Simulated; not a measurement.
**A Si vacancy and O started in the widest void in zincblende SiC, 64 atoms, charge 0**

Wanted: geometry, formation energy and gap levels of the defect, compared across PBEsol, HSE06 and r²SCAN.

Method: density functional theory, PAW datasets, plane waves.

## 1. Starting point

64 atoms (31 Si, 32 C, 1 O); a = 8.714 Å, b = 8.714 Å, c = 8.714 Å, α = 90.00°, β = 90.00°, γ = 90.00°. All atoms were shaken off their sites by about 0.02 Å along each axis. Defect site 1: (0.500, 0.500, 0.500). Defect site 2: (0.396, 0.604, 0.604).

Plan of the steps: (2) PBEsol relaxation at the single k point (¼, ¼, ¼), on 1 × NVIDIA GB300 Max-Q with 8 threads of Arm Neoverse-V2; (3) HSE06 single point at the single k point (¼, ¼, ¼), on 1 × NVIDIA GB300 Max-Q with 8 threads of Arm Neoverse-V2; (4) r²SCAN single point at the single k point (¼, ¼, ¼), on 1 × NVIDIA GB300 Max-Q with 8 threads of Arm Neoverse-V2.

## 2. PBEsol relaxation in the fixed cell

The input, in.yaml:

```yaml
crystal:
  lattice:
    - [8.713706, 0.000000, 0.000000]
    - [0.000000, 8.713706, 0.000000]
    - [0.000000, 0.000000, 8.713706]
  atoms:
    - { symbol: Si, position: [0.000711, 0.998174, 0.999415] }
    - { symbol: Si, position: [0.004963, 0.000462, 0.499504] }
    - { symbol: Si, position: [0.000302, 0.498988, 0.998063] }
    - { symbol: Si, position: [0.995176, 0.497991, 0.498494] }
    - { symbol: Si, position: [0.502086, 0.000061, 0.002614] }
    - { symbol: Si, position: [0.496225, 0.003162, 0.500592] }
    - { symbol: Si, position: [0.503462, 0.503120, 0.001774] }
    - { symbol: Si, position: [0.249427, 0.250708, 0.000957] }
    - { symbol: Si, position: [0.254303, 0.251258, 0.499826] }
    - { symbol: Si, position: [0.252831, 0.753106, 0.995351] }
    - { symbol: Si, position: [0.252392, 0.751003, 0.501201] }
    - { symbol: Si, position: [0.749136, 0.251722, 0.995120] }
    - { symbol: Si, position: [0.749414, 0.247932, 0.497622] }
    - { symbol: Si, position: [0.753607, 0.744758, 0.998583] }
    - { symbol: Si, position: [0.749748, 0.749896, 0.499284] }
    - { symbol: Si, position: [0.246439, 0.002551, 0.248126] }
    - { symbol: Si, position: [0.249452, 0.001002, 0.750479] }
    - { symbol: Si, position: [0.250186, 0.500453, 0.248740] }
    - { symbol: Si, position: [0.254279, 0.502071, 0.748493] }
    - { symbol: Si, position: [0.747665, 0.999242, 0.250897] }
    - { symbol: Si, position: [0.747828, 0.000366, 0.748411] }
    - { symbol: Si, position: [0.750065, 0.498237, 0.247610] }
    - { symbol: Si, position: [0.748188, 0.500992, 0.748207] }
    - { symbol: Si, position: [0.999160, 0.246903, 0.245289] }
    - { symbol: Si, position: [0.003214, 0.252082, 0.749636] }
    - { symbol: Si, position: [0.001207, 0.746463, 0.247592] }
    - { symbol: Si, position: [0.000348, 0.750062, 0.746272] }
    - { symbol: Si, position: [0.499475, 0.249590, 0.248626] }
    - { symbol: Si, position: [0.501148, 0.250876, 0.753038] }
    - { symbol: Si, position: [0.500976, 0.748346, 0.248673] }
    - { symbol: Si, position: [0.498634, 0.748002, 0.748924] }
    - { symbol: C, position: [0.128347, 0.127767, 0.126229] }
    - { symbol: C, position: [0.123438, 0.126499, 0.626356] }
    - { symbol: C, position: [0.123467, 0.622508, 0.125866] }
    - { symbol: C, position: [0.124118, 0.625868, 0.622738] }
    - { symbol: C, position: [0.626234, 0.119149, 0.125541] }
    - { symbol: C, position: [0.623116, 0.126995, 0.623412] }
    - { symbol: C, position: [0.627029, 0.626391, 0.129794] }
    - { symbol: C, position: [0.623987, 0.624606, 0.626384] }
    - { symbol: C, position: [0.373543, 0.374734, 0.125328] }
    - { symbol: C, position: [0.373728, 0.375900, 0.625115] }
    - { symbol: C, position: [0.374835, 0.875711, 0.120816] }
    - { symbol: C, position: [0.375564, 0.872115, 0.623991] }
    - { symbol: C, position: [0.873493, 0.376907, 0.125013] }
    - { symbol: C, position: [0.874616, 0.371898, 0.626463] }
    - { symbol: C, position: [0.872635, 0.878987, 0.125643] }
    - { symbol: C, position: [0.874809, 0.869964, 0.624871] }
    - { symbol: C, position: [0.374763, 0.121549, 0.378881] }
    - { symbol: C, position: [0.371035, 0.124366, 0.874412] }
    - { symbol: C, position: [0.378215, 0.625765, 0.376427] }
    - { symbol: C, position: [0.374764, 0.622419, 0.873873] }
    - { symbol: C, position: [0.874294, 0.121619, 0.378132] }
    - { symbol: C, position: [0.875462, 0.126429, 0.879025] }
    - { symbol: C, position: [0.872696, 0.624718, 0.374499] }
    - { symbol: C, position: [0.871660, 0.626714, 0.877091] }
    - { symbol: C, position: [0.124654, 0.373036, 0.376669] }
    - { symbol: C, position: [0.124098, 0.375676, 0.876424] }
    - { symbol: C, position: [0.122942, 0.876246, 0.375247] }
    - { symbol: C, position: [0.127366, 0.876913, 0.874443] }
    - { symbol: C, position: [0.627692, 0.375752, 0.375490] }
    - { symbol: C, position: [0.627052, 0.377906, 0.876440] }
    - { symbol: C, position: [0.627141, 0.870611, 0.373820] }
    - { symbol: C, position: [0.622304, 0.873456, 0.876545] }
    - { symbol: O, position: [0.398605, 0.607442, 0.602299] }
  symmetry: { detect: false }
kpoints:
  mp_grid: { grid: [1, 1, 1], shift: [0.25, 0.25, 0.25] }
hamiltonian:
  xc: pbesol
scf:
  occupations: { method: fermi_dirac, width: 0.01 }
relax:
  f_tol: 0.03
  max_steps: 80
  escape_saddle: false
  adjacent_minimum: "off"
output:
  forces: true
  eigenvalues: true
  populations: true
```

Started as:

```
> dft run in.yaml --threads 8 --pin off --max-ram 76000MiB --runs-dir r --events-out ev --progress --plain --backend cuda --devices 0,
```

After this run come: Single point with HSE06; r²SCAN on the same atoms.

Before running it: what results should come out? Wanted: for each run, formation energy; host gap; top filled to lowest empty.

As calculated:

| level | time | formation energy (eV) | host gap (eV) | top filled to lowest empty (eV) |
| --- | --- | --- | --- | --- |
| PBEsol, relaxation | 14 s (GPU) | 5.34 | 1.18 | 0.81 |
| HSE06 | 15 s (GPU) | 6.46 | 2.21 | 1.23 |
| r²SCAN | 3.8 s (GPU) | 5.85 | 1.67 | 0.83 |

```
     quantity                              value
   relaxation  14 recorded steps, 5.19 eV gained
largest shift                       1.38 Å (O64)
```

The relaxation lowers the energy by 5.19 eV; the largest shift is 1.38 Å (O64). The formation energy goes from 5.34 eV (PBEsol) to 6.46 eV (HSE06). The reservoirs are the elements' reference phases; where the defect changes the composition, the value depends on that choice. r²SCAN puts 2 localised levels over 0.1 eV inside the gap, at 0.57 (filled), 1.40 (empty) eV, the tightest of them shared by about 7 atoms. The HSE06 single point took about 3.9 times as long as the r²SCAN one on the same kind of device. The host's edges were read at Γ, so band-like levels at this k point need not coincide with them. One k point and a cell of this size can leave errors of several tenths of an eV.
